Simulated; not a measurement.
This script makes vertical energies of changing the electron count of C2H7BN2, SMILES NC1(N)BC1 with the program, Python API.

`ip_c2h7bn2.py`:
```python
"""Vertical ionisation energy and electron affinity of C2H7BN2."""

import dft as az

BASIS = "def2-SVPD"
XC = "r2SCAN"


def energy_of(molecule, charge=0, unpaired=0):
    calc = molecule.calculation().basis(gaussian=BASIS).functional(XC)
    if charge:
        calc = calc.charge(charge)
    if unpaired:
        calc = calc.spin("collinear", total=unpaired)
    report = calc.run(threads=1, backend="cpu").report
    if report["published_state_doubts"]:
        print("  doubts:", report["published_state_doubts"])
    return report["free_energy_ev"]


def main() -> None:
    mol = (
        az.Crystal.molecule()
        .atom("N", (-1.123, 0.8172, 0.4077))
        .atom("C", (-0.0393, -0.0375, 0.1645))
        .atom("N", (0.4994, -0.6754, 1.3305))
        .atom("B", (1.075, 0.3569, -1.0078))
        .atom("C", (-0.0825, -0.8761, -1.0641))
        .atom("H", (-0.8372, 1.6603, 1.0019))
        .atom("H", (-1.4569, 1.3005, -0.499))
        .atom("H", (0.906, 0.0927, 1.9811))
        .atom("H", (-0.2385, -1.1607, 1.8787))
        .atom("H", (1.8724, 0.9984, -1.4443))
        .atom("H", (-0.918, -0.6733, -1.7441))
        .atom("H", (0.4196, -1.8582, -0.9712))
    )

    # total-energy differences at one geometry
    parent = energy_of(mol, 0, 0)
    cation = energy_of(mol, 1, 1)
    print(f"E(N)   = {parent:.5f} eV")
    print(f"E(N-1) = {cation:.5f} eV  (1 unpaired)")
    print(f"vertical ionisation energy {cation - parent:.3f} eV")
    anion = energy_of(mol, -1, 1)
    print(f"E(N+1) = {anion:.5f} eV  (1 unpaired)")
    print(f"vertical electron affinity {parent - anion:.3f} eV" + ("" if anion < parent else " (unbound in this basis)"))
    print(f"fundamental gap IP - EA = {cation + anion - 2 * parent:.3f} eV")


if __name__ == "__main__":
    main()
```

What does it cost to change the electron count at this fixed geometry?

At this unrelaxed geometry removing an electron costs 7.59 eV and an added one is unbound in this basis (by 0.15 eV).

The output:

Output of `python ip_c2h7bn2.py`:
```text
E(N)   = -5834.13379 eV
E(N-1) = -5826.53946 eV  (1 unpaired)
vertical ionisation energy 7.594 eV
E(N+1) = -5833.98164 eV  (1 unpaired)
vertical electron affinity -0.152 eV (unbound in this basis)
fundamental gap IP - EA = 7.746 eV
```

Notes:
- Total energies depend on the basis set; only differences at equal settings carry meaning.
- The geometry is a force-field or estimated start, not a minimum of this method, and the basis set is short of its limit. All parts are taken at fixed geometry, without zero-point energy. At an unrelaxed start these energies can be a whole eV from those at the minimum, and a small affinity can change sign.
- A negative electron affinity means that the anion is unbound here; its size hangs on the basis and tends to about zero as the basis grows, and so does its part in any gap built on it.
- Hardware and time: 60 s on 1 thread of Arm Neoverse V2, with other jobs on the host, peak memory 0.34 GiB.
